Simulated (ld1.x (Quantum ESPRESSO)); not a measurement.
**Pseudopotential generation for promethium: ultrasoft, PBEsol**

Aim: build the potential from the settings below, then test how well it stands in for the atom: other configurations, scattering, ghost states and the plane-wave cutoff that it needs.

The numbers are computed with ld1.x (Quantum ESPRESSO) 7.5 (PBEsol, scalar-relativistic, spin-unpolarised reference atom).

### 1 The design

Typed settings, in words:

| Property | Result |
| --- | --- |
| element | promethium (Pm, Z = 61) |
| type | ultrasoft |
| frozen core | [Kr] 4d10 |
| valence charge | 15 |
| reference configuration | 4f5 5s2 5p6 5d0 6s1.5 6p0.5 |
| partial waves | 5s (bound): rcut 2.05, rcutus 2.25 bohr; 6s (bound): rcut 2.05, rcutus 2.25 bohr; 5p (bound): rcut 2.40, rcutus 2.65 bohr; 6p (bound): rcut 2.40, rcutus 2.65 bohr; 5d (bound, empty): rcut 3.05, rcutus 3.55 bohr; 5d channel at 2.75 Ry: rcut 3.05, rcutus 3.55 bohr; 4f (bound): rcut 1.05, rcutus 1.10 bohr; 4f channel at 0.2 Ry: rcut 1.05, rcutus 1.10 bohr |
| local potential | all-electron potential smoothed inside 2.80 bohr (lloc = -1) |
| core correction | a·sin(br)/r model core, default radius (core density twice the valence density) |
| augmentation charge | PSQ, radius 1.00 bohr |

The nodes and maxima of the atom's own shells, from an earlier all-electron run, set the scale for the radii.

All-electron outer shells of the reference configuration (PBEsol, scalar-relativistic, ld1.x):

```json
{"shell": "4p", "level (eV)": "-237.04", "outermost node (bohr)": "0.31", "outermost maximum (bohr)": "0.58"}
{"shell": "4d", "level (eV)": "-123.28", "outermost node (bohr)": "0.29", "outermost maximum (bohr)": "0.60"}
{"shell": "5s", "level (eV)": "-42.56", "outermost node (bohr)": "0.70", "outermost maximum (bohr)": "1.29"}
{"shell": "5p", "level (eV)": "-23.33", "outermost node (bohr)": "0.75", "outermost maximum (bohr)": "1.46"}
{"shell": "6s", "level (eV)": "-3.92", "outermost node (bohr)": "1.73", "outermost maximum (bohr)": "3.68"}
{"shell": "4f", "level (eV)": "-2.82", "outermost node (bohr)": "–", "outermost maximum (bohr)": "0.64"}
{"shell": "5d", "level (eV)": "-2.30", "outermost node (bohr)": "0.86", "outermost maximum (bohr)": "2.17"}
{"shell": "6p", "level (eV)": "-1.51", "outermost node (bohr)": "2.09", "outermost maximum (bohr)": "4.96"}
```

### 2 Generating the potential

Pm.in reads:

```
 &input
   title='Pm', zed=61., rel=1, dft='PBESOL', iswitch=3,
   config='[Xe] 4f5 5d0 6s1.5 6p0.5',
   nld=4, rlderiv=3.85, eminld=-5.0, emaxld=5.0, deld=0.02
 /
 &inputp
   pseudotype=3, tm=.true., lloc=-1, rcloc=2.80,
   nlcc=.true.,
   which_augfun='PSQ', rmatch_augfun=1.00,
   file_pseudopw='Pm.UPF', file_wfcaegen='ae.wfc', file_wfcncgen='nc.wfc', file_beta='beta', file_chi='chi', file_wfcusgen='us.wfc'
 /
8
5S  1  0   2.00   0.00  2.05  2.25  0.0
6S  2  0   1.50   0.00  2.05  2.25  0.0
5P  2  1   6.00   0.00  2.40  2.65  0.0
6P  3  1   0.50   0.00  2.40  2.65  0.0
5D  3  2   0.00   0.00  3.05  3.55  0.0
5D  3  2   0.00   2.75  3.05  3.55  0.0
4F  4  3   5.00   0.00  1.05  1.10  0.0
4F  4  3   0.00   0.20  1.05  1.10  0.0
 &test
   configts(1)='4f5 5s2 5p6 5d0 6s1.5 6p0.5'
 /
```

Launch:

```console
$ ld1.x < Pm.in > Pm.out
```

Output in Pm.out (without the banner and most projector matrices):

```text
     Program LD1 v.7.5
     --------------------------- All-electron run ----------------------------

     Pm
     scalar relativistic calculation

     atomic number is 61.00
     dft =PBESOL   lsd =0 sic =0 latt =0  beta=0.20 tr2=1.0E-14
     Exchange-correlation= PBESOL
                           (   1   4  10   8   0   0   0)
     mesh =1259 r(mesh) = 100.89962 a.u. xmin = -7.00 dx = 0.01250
     1 Ry =  13.60569312 eV, c = 137.03599908

     n l     nl                  e(Ry)          e(Ha)          e(eV)
     1 0     1S 1( 2.00)     -3307.8446     -1653.9223    -45005.5182
     2 0     2S 1( 2.00)      -537.8739      -268.9370     -7318.1474
     2 1     2P 1( 6.00)      -480.3915      -240.1958     -6536.0594
     3 0     3S 1( 2.00)      -117.3109       -58.6555     -1596.0963
     3 1     3P 1( 6.00)       -99.2646       -49.6323     -1350.5633
     4 0     4S 1( 2.00)       -23.3444       -11.6722      -317.6168
     4 1     4P 1( 6.00)       -17.4222        -8.7111      -237.0405
     3 2     3D 1(10.00)       -74.5214       -37.2607     -1013.9155
     5 0     5S 1( 2.00)        -3.1279        -1.5639       -42.5567
     5 1     5P 1( 6.00)        -1.7149        -0.8575       -23.3326
     4 2     4D 1(10.00)        -9.0607        -4.5303      -123.2768
     4 3     4F 1( 5.00)        -0.2072        -0.1036        -2.8193
     5 2     5D 1( 0.00)        -0.1692        -0.0846        -2.3015
     6 0     6S 1( 1.50)        -0.2879        -0.1440        -3.9176
     6 1     6P 1( 0.50)        -0.1110        -0.0555        -1.5107

     final scf error:  6.2E-15 reached in  31 iterations

     Etot =  -20033.855402 Ry,  -10016.927701 Ha, -272574.488674 eV

     Ekin =   21367.926815 Ry,   10683.963408 Ha,  290725.454924 eV
     Encl =  -48718.686955 Ry,  -24359.343477 Ha, -662851.504063 eV
     Eh   =    7766.889213 Ry,    3883.444607 Ha,  105673.911158 eV
     Exc  =    -449.984476 Ry,    -224.992238 Ha,   -6122.350694 eV

     normalization and overlap integrals

     s(1S/1S) =  1.000000  <r> =   0.0232  <r2> =    0.0007  r(max) =   0.0148
     s(2S/2S) =  1.000000  <r> =   0.0990  <r2> =    0.0116  r(max) =   0.0843
     s(2P/2P) =  1.000000  <r> =   0.0871  <r2> =    0.0093  r(max) =   0.0673
     s(3S/3S) =  1.000000  <r> =   0.2606  <r2> =    0.0776  r(max) =   0.2379
     s(3P/3P) =  1.000000  <r> =   0.2589  <r2> =    0.0777  r(max) =   0.2350
     s(4S/4S) =  1.000000  <r> =   0.5930  <r2> =    0.3969  r(max) =   0.5497
     s(4P/4P) =  1.000000  <r> =   0.6280  <r2> =    0.4485  r(max) =   0.5779
     s(3D/3D) =  1.000000  <r> =   0.2363  <r2> =    0.0657  r(max) =   0.1924
     s(5S/5S) =  1.000000  <r> =   1.4397  <r2> =    2.3328  r(max) =   1.2861
     s(5P/5P) =  1.000000  <r> =   1.6918  <r2> =    3.2559  r(max) =   1.4574
     s(4D/4D) =  1.000000  <r> =   0.6885  <r2> =    0.5503  r(max) =   0.6000
     s(4F/4F) =  1.000000  <r> =   1.0632  <r2> =    1.5996  r(max) =   0.6387
     s(5D/5D) =  1.000000  <r> =   3.2120  <r2> =   12.8262  r(max) =   2.1741
     s(6S/6S) =  1.000000  <r> =   4.3207  <r2> =   21.1719  r(max) =   3.6753
     s(6P/6P) =  1.000000  <r> =   5.9213  <r2> =   40.1540  r(max) =   4.9611

     ------------------------ End of All-electron run ------------------------

     --------------------- Generating US pseudopotential ---------------------

      Generating local potential from pseudized AE potential:
      Matching radius rcloc =   2.8000

      Local pseudo, rcloc= 2.827 Estimated cut-off energy=     3.12 Ry

      Computing core charge for nlcc:

       r > 0.94 : true rho core
       r < 0.94 : rho core = a sin(br)/r    a=  27.27  b=   2.84

      Integrated core pseudo-charge :  11.77
      Wfc-us  5S rcutus= 2.257  Estimated cut-off energy=    10.76 Ry
      Wfc-us  6S rcutus= 2.257  Estimated cut-off energy=    21.53 Ry
      Wfc-us  5P rcutus= 2.622  Estimated cut-off energy=    12.38 Ry
      Wfc-us  6P rcutus= 2.622  Estimated cut-off energy=    22.73 Ry
      Wfc-us  5D rcutus= 3.540  Estimated cut-off energy=     9.15 Ry
      Wfc-us  5D rcutus= 3.540  Estimated cut-off energy=    10.67 Ry
      Wfc-us  4F rcutus= 1.093  Estimated cut-off energy=   130.69 Ry
      Wfc-us  4F rcutus= 1.093  Estimated cut-off energy=   132.75 Ry

     Q pseudized with Bessel functions
     Expected ecutrho=     571.6738 due to l1=  2   l2=  3

     ------------------- End of pseudopotential generation -------------------

     [... the all-electron block is printed once more ...]


     Computing logarithmic derivative in   3.83971
     Computing logarithmic derivative in   3.83971
     Computing the partial wave expansion
     R is outside the sphere for l=    0 j= 0.00
     R is outside the sphere for l=    0 j= 0.00
     R is outside the sphere for l=    1 j= 0.00
     R is outside the sphere for l=    1 j= 0.00
     R is outside the sphere for l=    2 j= 0.00
     R is outside the sphere for l=    2 j= 0.00
     R is outside the sphere for l=    3 j= 0.00
     R is outside the sphere for l=    3 j= 0.00

     ---------------------- Testing the pseudopotential ----------------------

     Pm
     scalar relativistic calculation

     atomic number is 61.00   valence charge is 15.00
     dft =PBESOL   lsd =0 sic =0 latt =0  beta=0.20 tr2=1.0E-14
     mesh =1259 r(mesh) = 100.89962 xmin = -7.00 dx = 0.01250

     n l     nl             e AE (Ry)        e PS (Ry)    De AE-PS (Ry)
     4 3     4F   1( 5.00)       -0.20722       -0.20719       -0.00003
     1 0     5S   1( 2.00)       -3.12786       -3.12784       -0.00001
     2 1     5P   1( 6.00)       -1.71492       -1.71490       -0.00001
     3 2     5D   1( 0.00)       -0.16915       -0.16915       -0.00001
     2 0     6S   1( 1.50)       -0.28794       -0.28793       -0.00000
     3 1     6P   1( 0.50)       -0.11103       -0.11103       -0.00000

     eps = 9.6E-15  iter =  9

     Etot =  -20033.855402 Ry,  -10016.927701 Ha, -272574.488674 eV
     Etotps =  -165.201954 Ry,     -82.600977 Ha,   -2247.687084 eV

     Ekin =      75.425069 Ry,      37.712535 Ha,    1026.210347 eV
     Encl =    -275.842398 Ry,    -137.921199 Ha,   -3753.027023 eV
     Ehrt =     125.289290 Ry,      62.644645 Ha,    1704.647631 eV
     Ecxc =     -48.058267 Ry,     -24.029133 Ha,    -653.866031 eV
     (Ecc =     -25.193577 Ry,     -12.596788 Ha,    -342.776074 eV)
     Epseu=     -42.015648 Ry,     -21.007824 Ha,    -571.652008 eV

     ---------------------- End of pseudopotential test ----------------------
```

Wall time 2.2 s (1 thread of Neoverse-V1, shared host). This counts the later configuration tests of the new file too.

All-electron and pseudo partial waves u(r) = r·R(r), from the program's wave files:

```
r (bohr)    6s AE    6s PS    6p AE    6p PS
   0.178  -0.1023  -0.1756  -0.0716  -0.0229
   0.355   0.0882  -0.3250   0.0543  -0.0851
   0.533   0.1340  -0.4295   0.1027  -0.1710
   0.710  -0.0260  -0.4769   0.0177  -0.2577
   0.888  -0.1792  -0.4671  -0.0873  -0.3249
   1.065  -0.2478  -0.4085  -0.1580  -0.3566
   1.243  -0.2368  -0.3150  -0.1862  -0.3474
   1.420  -0.1722  -0.2036  -0.1790  -0.3016
   1.598  -0.0784  -0.0868  -0.1468  -0.2302
   1.775   0.0250   0.0248  -0.0996  -0.1479
   1.953   0.1270   0.1279  -0.0442  -0.0663
   2.130   0.2197   0.2198   0.0137   0.0068
   2.308   0.3007   0.3007   0.0714   0.0704
   2.485   0.3680   0.3680   0.1262   0.1262
   2.662   0.4224   0.4224   0.1771   0.1771
   2.840   0.4651   0.4651   0.2239   0.2239
   3.018   0.4971   0.4971   0.2660   0.2660
   3.195   0.5196   0.5196   0.3033   0.3033
   3.373   0.5342   0.5342   0.3364   0.3364
   3.550   0.5419   0.5419   0.3649   0.3649
   3.728   0.5436   0.5436   0.3893   0.3893
   3.905   0.5403   0.5403   0.4096   0.4096
   4.083   0.5326   0.5326   0.4262   0.4262
   4.260   0.5215   0.5215   0.4390   0.4390
   4.438   0.5074   0.5074   0.4486   0.4486
   4.615   0.4910   0.4910   0.4551   0.4551
```

### 3 Configuration tests

Pm.test.in reads:

```
 &input
   title='Pm', zed=61., rel=1, dft='PBESOL', iswitch=2,
   config='[Xe] 4f5 5d0 6s1.5 6p0.5'
 /
 &test
   file_pseudo='Pm.UPF', nconf=8,
   configts(1)='4f5 5s2 5p6 5d0 6s1.5 6p0.5',
   configts(2)='4f5 5s2 5p6 5d0 6s2 6p0',
   configts(3)='4f5 5s2 5p6 5d0 6s1 6p0',
   configts(4)='4f5 5s2 5p6 5d0 6s0 6p0',
   configts(5)='4f6 5s2 5p6 5d0 6s0 6p0',
   configts(6)='4f3 5s2 5p6 5d0 6s0 6p0',
   configts(7)='4f5 5s1 5p6 5d0 6s2 6p0',
   configts(8)='4f5 5s2 5p6 5d1 6s0 6p0'
 /
```

Launch:

```console
$ ld1.x < Pm.test.in > Pm.test.out
```

Pm.test.out, the pseudopotential blocks:

```text
     ---------------------- Testing the pseudopotential ----------------------

     Pm
     scalar relativistic calculation

     atomic number is 61.00   valence charge is 15.00
     dft =PBESOL   lsd =0 sic =0 latt =0  beta=0.20 tr2=1.0E-14
     mesh =1259 r(mesh) = 100.89962 xmin = -7.00 dx = 0.01250

     n l     nl             e AE (Ry)        e PS (Ry)    De AE-PS (Ry)
     4 3     4F   1( 5.00)       -0.20722       -0.20719       -0.00003
     1 0     5S   1( 2.00)       -3.12786       -3.12784       -0.00001
     2 1     5P   1( 6.00)       -1.71492       -1.71490       -0.00001
     3 2     5D   1( 0.00)       -0.16915       -0.16915       -0.00001
     2 0     6S   1( 1.50)       -0.28794       -0.28793       -0.00000
     3 1     6P   1( 0.50)       -0.11103       -0.11103       -0.00000

     eps = 3.4E-15  iter =  9

     Etot =  -20033.855402 Ry,  -10016.927701 Ha, -272574.488674 eV
     Etotps =  -165.201955 Ry,     -82.600977 Ha,   -2247.687097 eV

     Ekin =      75.425069 Ry,      37.712534 Ha,    1026.210337 eV
     Encl =    -275.842399 Ry,    -137.921199 Ha,   -3753.027026 eV
     Ehrt =     125.289290 Ry,      62.644645 Ha,    1704.647634 eV
     Ecxc =     -48.058267 Ry,     -24.029133 Ha,    -653.866031 eV
     (Ecc =     -25.193577 Ry,     -12.596788 Ha,    -342.776074 eV)
     Epseu=     -42.015648 Ry,     -21.007824 Ha,    -571.652010 eV

     ---------------------- End of pseudopotential test ----------------------

     ---------------------- Testing the pseudopotential ----------------------

     Pm
     [...]
     n l     nl             e AE (Ry)        e PS (Ry)    De AE-PS (Ry)
     4 3     4F   1( 5.00)       -0.16088       -0.16105        0.00016
     1 0     5S   1( 2.00)       -3.07958       -3.07963        0.00005
     2 1     5P   1( 6.00)       -1.66715       -1.66719        0.00004
     3 2     5D   1( 0.00)       -0.13369       -0.13370        0.00001
     2 0     6S   1( 2.00)       -0.26167       -0.26167        0.00001
     3 1     6P   1( 0.00)       -0.08849       -0.08850        0.00001

     eps = 6.0E-15  iter = 11

     Etot =  -20033.942866 Ry,  -10016.971433 Ha, -272575.678672 eV
     Etotps =  -165.289456 Ry,     -82.644728 Ha,   -2248.877621 eV
     dEtot_ae =      -0.087463 Ry
     dEtot_ps =      -0.087502 Ry,   Delta E=       0.000039 Ry

     [...]
     ---------------------- End of pseudopotential test ----------------------

     ---------------------- Testing the pseudopotential ----------------------

     Pm
     [...]
     n l     nl             e AE (Ry)        e PS (Ry)    De AE-PS (Ry)
     4 3     4F   1( 5.00)       -0.60282       -0.60230       -0.00052
     1 0     5S   1( 2.00)       -3.52678       -3.52664       -0.00014
     2 1     5P   1( 6.00)       -2.11321       -2.11310       -0.00011
     3 2     5D   1( 0.00)       -0.53494       -0.53487       -0.00007
     2 0     6S   1( 1.00)       -0.61061       -0.61059       -0.00002
     3 1     6P   1( 0.00)       -0.38535       -0.38537        0.00002

     eps = 5.7E-15  iter = 10

     Etot =  -20033.509903 Ry,  -10016.754951 Ha, -272569.787911 eV
     Etotps =  -164.856327 Ry,     -82.428164 Ha,   -2242.984595 eV
     dEtot_ae =       0.345500 Ry
     dEtot_ps =       0.345628 Ry,   Delta E=      -0.000128 Ry

     [...]
     ---------------------- End of pseudopotential test ----------------------

     ---------------------- Testing the pseudopotential ----------------------

     Pm
     [...]
     n l     nl             e AE (Ry)        e PS (Ry)    De AE-PS (Ry)
     4 3     4F   1( 5.00)       -1.11842       -1.11717       -0.00125
     1 0     5S   1( 2.00)       -4.04851       -4.04813       -0.00038
     2 1     5P   1( 6.00)       -2.63052       -2.63023       -0.00030
     3 2     5D   1( 0.00)       -0.99548       -0.99534       -0.00014
     2 0     6S   1( 0.00)       -0.98657       -0.98654       -0.00003
     3 1     6P   1( 0.00)       -0.70339       -0.70381        0.00042

     eps = 7.9E-15  iter = 11

     Etot =  -20032.713119 Ry,  -10016.356560 Ha, -272558.947124 eV
     Etotps =  -164.059308 Ry,     -82.029654 Ha,   -2232.140598 eV
     dEtot_ae =       1.142283 Ry
     dEtot_ps =       1.142647 Ry,   Delta E=      -0.000364 Ry

     [...]
     ---------------------- End of pseudopotential test ----------------------
```

4 tests gave no usable energy difference (4f6 5s2 5p6 5d0 6s0 6p0; 4f3 5s2 5p6 5d0 6s0 6p0; 4f5 5s1 5p6 5d0 6s2 6p0; 4f5 5s2 5p6 5d1 6s0 6p0); the test run stopped with "negative rho".

Excitation and ionisation energies from 4f5 5s2 5p6 5d0 6s1.5 6p0.5, with the error of the potential.

```csv
valence configuration,charge,ΔE all-electron (eV),error AE − PS (meV)
4f5 5s2 5p6 5d0 6s2 6p0,0,-1.190,+0.5
4f5 5s2 5p6 5d0 6s1 6p0,+1,4.701,-1.7
4f5 5s2 5p6 5d0 6s0 6p0,+2,15.542,-5.0
```

### 4 Scattering by logarithmic derivatives

Taken from the files of the generation run. The phase is arctan(r·u′/u) with u = r·R, unwrapped, with energies in Ry. A pole is an energy at which the radial function vanishes at the test radius. The pseudo phase is shifted by a multiple of π to meet the all-electron one at the reference energy. Levels narrower than the energy grid can be missing from the poles. Left out: s, where the overlap operator is not positive , so their phases aren't trusted. The last column is the largest difference on the grid between −1 and +1 Ry.

| channel | radius (bohr) | reference (Ry) | poles AE | poles PS | window around the reference with phases within 0.05 rad (Ry) | largest difference near zero (rad) |
| --- | --- | --- | --- | --- | --- | --- |
| p | 3.84 | -0.11 | -1.69, 1.58 | -1.69, 1.42, 3.48 | below 1.7 | 0.015 |
| d | 3.84 | -0.17 | 0.14, 3.09 | 0.14, 3.09 | below 4.9 | 0.009 |
| f | 3.84 | -0.21 | -0.19, 2.00 | -0.19, 2.01 | below 3.2 | 0.001 |

Phases (rad) along the scan:

```
E (Ry)    p AE    p PS    f AE    f PS
 -5.00   1.449   1.449   1.458   1.458
 -4.48   1.441   1.441   1.452   1.452
 -3.96   1.432   1.432   1.446   1.446
 -3.44   1.420   1.420   1.437   1.437
 -2.92   1.403   1.403   1.427   1.427
 -2.40   1.378   1.378   1.414   1.414
 -1.88   1.291   1.290   1.397   1.397
 -1.36  -1.783  -1.784   1.373   1.373
 -0.84  -1.876  -1.876   1.335   1.335
 -0.32  -2.084  -2.084   1.226   1.225
  0.20  -3.273  -3.279  -1.970  -1.970
  0.72  -4.437  -4.449  -2.588  -2.588
  1.24  -4.647  -4.668  -4.319  -4.319
  1.76  -4.740  -4.801  -4.646  -4.645
  2.28  -4.817  -5.371  -4.776  -4.774
  2.80  -4.927  -7.701  -4.921  -4.911
  3.32  -5.274  -7.833  -5.536  -5.406
  3.84  -7.148  -7.893  -7.482  -7.406
  4.36  -7.634  -7.944  -7.726  -7.702
  4.88  -7.748  -8.008  -7.807  -7.791
```

### 5 Cutoff and ghost test in a Bessel basis

A separate test, outside the generator: the pseudo-atom's Hamiltonian at the reference potential is diagonalised in spherical Bessel functions j_l(qr) that vanish at 20 bohr, with q² up to the cutoff.

No cutoffs are read. The overlap operator is not positive in s (lowest eigenvalue -0.169), so the test is not defined there. The ghost test is not conclusive.

### 6 Results

```
                                                quantity                                                     value
                                                 cutoffs                                            not determined
                                            bound ghosts                                            not determined
                            largest test error (AE − PS)  -5.0 meV, for 4f5 5s2 5p6 5d0 6s0 6p0 (4 tests unsolved)
largest phase difference near zero energy, channels read                                                 0.015 rad
         lowest eigenvalue of the overlap (Bessel basis)                                                -0.169 (s)
               density cutoff estimated by the generator                                                    572 Ry
```

In words: The overlap operator is not positive definite in s, so a plane-wave run would break down once the basis is large enough. By total energies transferability is very good where solved: the largest error is 5.0 meV on 15.5 eV, for 4f5 5s2 5p6 5d0 6s0 6p0. The test run broke off, so later configurations gave nothing; the verdict rests on few tests. No cutoffs are read. Ghosts could not be judged. Near zero energy the phases of the channels with partial waves that could be evaluated agree within 0.015 rad. These are tests on the free atom; a crystal test is still owed.
